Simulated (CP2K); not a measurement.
# GFN1-xTB run of WH4SO4 (SMILES [OH][W]([OH])([OH])([OH])=[S])

What is the vertical singlet–triplet gap of WH4SO4 at GFN1-xTB? 

Program for the calculation: CP2K 2026.2.

6 further runs of the same task are left out: 3 that didn't finish, 3 set aside as unsound or not needed.

**1. The molecule**

The species is WH4SO4 (10 atoms), meant as a singlet with charge 0. SMILES: `[OH][W]([OH])([OH])([OH])=[S]`. The shape comes from a force field and isn't a relaxed structure. This is one conformer, not always the lowest.

Bond lengths: O1–W2 2.241 Å, W2–O3 2.413 Å, W2–O4 2.190 Å, W2–O5 2.073 Å, W2–S6 2.430 Å, O1–H7 0.977 Å, O3–H8 1.061 Å, O4–H9 1.037 Å, O5–H10 1.001 Å. Some angles: O1–W2–O3 75.0°, O1–W2–O4 78.7°, O1–W2–O5 85.8°, O1–W2–S6 68.3°, O3–W2–O4 67.9°, O3–W2–O5 125.5°, O3–W2–S6 135.8°, O4–W2–O5 156.1°, O4–W2–S6 81.2°, O5–W2–S6 76.1°.

**2. Energy and gradient at GFN1-xTB**

Input file molecule.xyz:

```xyz
10

O     -1.026900    -0.539400    -1.140400
W      0.378400     0.466400     0.286800
O      0.557600    -1.886600     0.790800
O     -1.203300    -0.207000     1.643800
O      1.168300     1.401800    -1.385800
S     -1.393000     1.964500    -0.436000
H     -0.924000    -0.891200    -2.045700
H      1.608100    -1.868800     0.941200
H     -1.232800    -0.075700     2.671900
H      2.150800     1.584800    -1.323700
```

Input file mol.inp:

```
&global
  project_name mol
  run_type ENERGY_FORCE
  print_level MEDIUM
&end global

&force_eval
  method QUICKSTEP
  &dft
    charge 0
    multiplicity 1
    # Quickstep
    &qs
      method XTB
      eps_default 1.0E-10
      &xtb
        gfn_type 1
        check_atomic_charges F
      &end xtb
    &end qs
    # isolated system
    &poisson
      periodic NONE
      poisson_solver ANALYTIC
    &end poisson
    &scf
      scf_guess ATOMIC
      eps_scf 1.0E-06
      max_scf 40
      &ot ON
        minimizer CG
        preconditioner FULL_SINGLE_INVERSE
      &end ot
      &outer_scf
        eps_scf 1.0E-06
        max_scf 10
      &end outer_scf
    &end scf
    # extra output
    &print
      &moments
        periodic F
        reference COM
        max_moment 1
      &end moments
      &mo_cubes
        nlumo 3
        nhomo -1
        write_cube F
      &end mo_cubes
      &hirshfeld OFF
      &end hirshfeld
    &end print
  &end dft
  # structure
  &subsys
    # box in angstrom
    &cell
      abc [angstrom] 11.5 11.9 12.7
      periodic NONE
    &end cell
    &topology
      coord_file_name molecule.xyz
      coord_file_format XYZ
      &center_coordinates
      &end center_coordinates
    &end topology
  &end subsys
  &print
    &forces ON
    &end forces
  &end print
&end force_eval
```

Command:

```bash
$ OMP_NUM_THREADS=1 cp2k.psmp -i mol.inp > mol.out 2>&1
```

Output, cut to the lines that bear on the results:

```text
CP2K| version string:                                       CP2K version 2026.2
[...]
 GLOBAL| Method name                                                        CP2K
[...]
 GLOBAL| Run type                                                   ENERGY_FORCE
[...]
                             - Atoms:                                         10
[...]
                             - Spherical basis functions:                     42
[...]
 Number of electrons:                                                         40
[...]
     1 OT CG       0.80E-01    0.0     0.13097495       -25.9232321377 -2.59E+01
[...]
    25 OT CG       0.81E-01    0.0     0.00000092       -26.7936931518 -7.48E-11
  *** SCF run converged in    25 steps ***
[...]
 TB_DIPOLE| Moment [Debye]          7.81742998       4.13878482       2.79391495
 TB_DIPOLE| Derivative [a.u.]       0.00000000       0.00000000       0.00000000
[...]
 ENERGY| Total FORCE_EVAL ( QS ) energy [hartree]            -26.793693151837527
 FORCES| Atomic forces [hartree/bohr]
 FORCES|   Atom     x               y               z               |f|
 FORCES|      1  3.05988294E-02  6.35010341E-03  1.20431333E-02   3.34910321E-02
 FORCES|      2 -1.70327338E-01 -3.85277049E-02 -8.82472616E-02   1.95661354E-01
 FORCES|      3  8.22115366E-02  5.99315871E-02 -6.85025082E-03   1.01967925E-01
 FORCES|      4  4.52187304E-02  4.46775741E-02  3.88483037E-02   7.44983886E-02
 FORCES|      5  3.90550328E-02 -2.17765285E-02  6.14464092E-02   7.59945655E-02
 FORCES|      6  4.85062317E-02 -2.82633350E-02  3.84624085E-02   6.80516530E-02
 FORCES|      7  9.82574622E-03  4.62055281E-03  1.49722896E-02   1.84949791E-02
 FORCES|      8 -5.88375291E-02 -1.15784359E-02 -7.12486798E-03   6.03877368E-02
 FORCES|      9 -6.45582462E-04 -1.00179159E-02 -5.23435877E-02   5.32975289E-02
 FORCES|     10 -2.56056577E-02 -5.41589725E-03 -1.12065762E-02   2.84704934E-02
 FORCES| Sum     7.63278329E-17  6.07153217E-17 -2.61943245E-16
 FORCES| Total atomic force                                       2.79511273E-16
[...]
```

Run time: 1.6 s. Hardware: 1 thread of AMD EPYC 7R43 (Zen 3), shared host; peak memory 0.19 GiB.

**3. The triplet**

molecule.xyz is that of step 2.

Input file job.inp:

```
&FORCE_EVAL
  METHOD QUICKSTEP
  &DFT
    MULTIPLICITY 3
    UKS T
    &QS
      METHOD XTB
      EPS_DEFAULT 1.0E-10
      &XTB
        GFN_TYPE 1
        CHECK_ATOMIC_CHARGES F
      &END XTB
    &END QS
    &POISSON
      PERIODIC NONE
      POISSON_SOLVER ANALYTIC
    &END POISSON
    &SCF
      SCF_GUESS ATOMIC
      EPS_SCF 1.0E-06
      MAX_SCF 40
      &OT
        MINIMIZER CG
        PRECONDITIONER FULL_SINGLE_INVERSE
      &END OT
      &OUTER_SCF
        EPS_SCF 1.0E-06
        MAX_SCF 10
      &END OUTER_SCF
    &END SCF
    &PRINT
      &MOMENTS
        PERIODIC F
        REFERENCE COM
        MAX_MOMENT 1
      &END MOMENTS
      &MO_CUBES
        NLUMO 3
        NHOMO -1
        WRITE_CUBE F
      &END MO_CUBES
      &HIRSHFELD OFF
      &END HIRSHFELD
    &END PRINT
  &END DFT
  &SUBSYS
    &CELL
      ABC 11.5 11.9 12.7
      PERIODIC NONE
    &END CELL
    &TOPOLOGY
      COORD_FILE_NAME molecule.xyz
      COORD_FILE_FORMAT XYZ
      &CENTER_COORDINATES
      &END CENTER_COORDINATES
    &END TOPOLOGY
  &END SUBSYS
  &PRINT
    &FORCES ON
    &END FORCES
  &END PRINT
&END FORCE_EVAL

&GLOBAL
  PROJECT job
  RUN_TYPE ENERGY_FORCE
  PRINT_LEVEL MEDIUM
&END GLOBAL
```

Command:

```bash
$ OMP_NUM_THREADS=1 cp2k.psmp -i job.inp > job.out 2>&1
```

Output, cut to the lines that bear on the results:

```text
CP2K| version string:                                       CP2K version 2026.2
[...]
 GLOBAL| Method name                                                        CP2K
[...]
 GLOBAL| Run type                                                   ENERGY_FORCE
[...]
                             - Atoms:                                         10
[...]
                             - Spherical basis functions:                     42
[...]
 Number of electrons:                                                         21
[...]
     1 OT CG       0.80E-01    0.0     0.05889510       -26.0899877107 -2.61E+01
[...]
    39 OT CG       0.25E+00    0.0     0.00000080       -26.7552941157 -2.80E-10
  *** SCF run converged in    39 steps ***
[...]
 TB_DIPOLE| Moment [Debye]          6.91198072       4.20382289       2.44119535
 TB_DIPOLE| Derivative [a.u.]       0.00000000       0.00000000       0.00000000
[...]
 ENERGY| Total FORCE_EVAL ( QS ) energy [hartree]            -26.755294115817971
 FORCES| Atomic forces [hartree/bohr]
 FORCES|   Atom     x               y               z               |f|
 FORCES|      1  2.69245328E-02  1.66972709E-02  1.49341411E-02   3.50251038E-02
 FORCES|      2 -1.25859006E-01 -7.52849510E-02 -5.99263034E-02   1.58428139E-01
 FORCES|      3  8.06077191E-02  6.28608697E-02 -7.61767932E-03   1.02504255E-01
 FORCES|      4  3.63377648E-02  4.37564947E-02  4.22532928E-02   7.08548144E-02
 FORCES|      5  3.75134486E-02 -1.69768115E-02  4.80556889E-02   6.32836487E-02
 FORCES|      6  2.29571323E-02 -1.86764844E-02  1.78637453E-02   3.45681123E-02
 FORCES|      7  8.02445155E-03  8.86886675E-03  1.25092016E-02   1.73068987E-02
 FORCES|      8 -5.85583367E-02 -1.08207865E-02 -7.46904129E-03   6.00162877E-02
 FORCES|      9 -2.10648718E-04 -8.35665420E-03 -5.17375692E-02   5.24085309E-02
 FORCES|     10 -2.77370575E-02 -2.06781459E-03 -8.86547629E-03   2.91927540E-02
 FORCES| Sum    -4.85722573E-17  1.77809156E-17 -5.01335085E-16
 FORCES| Total atomic force                                       5.03996322E-16
[...]
```

Wall time 3.6 s (1 thread of AMD EPYC 7R43 (Zen 3), shared host); peak memory 0.19 GiB.

**4. Outcome**

At GFN1-xTB:

| quantity | value |
| --- | --- |
| singlet: total energy | -26.79369 Eh |
| singlet: dipole moment (from atomic charges alone) | 9.28 D |
| singlet: HOMO energy | -10.49 eV |
| singlet: dispersion energy | -9.89 kJ/mol |
| singlet: largest force on an atom | 10.061 eV/Å |
| triplet: total energy | -26.75529 Eh |
| triplet: dipole moment (from atomic charges alone) | 8.45 D |
| triplet: HOMO energy (highest over α and β) | -9.57 eV |
| triplet: dispersion energy | -9.89 kJ/mol |
| triplet: largest force on an atom | 8.147 eV/Å |
| vertical energy of the triplet above the singlet | 1.045 eV |

What this shows: The method runs without spin polarisation, so open shells lack the exchange term that lowers high spin: such gaps come out too high and can have the wrong sign. At this shape the triplet lies 1.04 eV (24 kcal/mol) above the singlet. The dipole (singlet) comes from point charges on the atoms alone, without atomic dipoles, so it is partial. The dipole (triplet) comes from point charges on the atoms alone, without atomic dipoles, so it is partial.
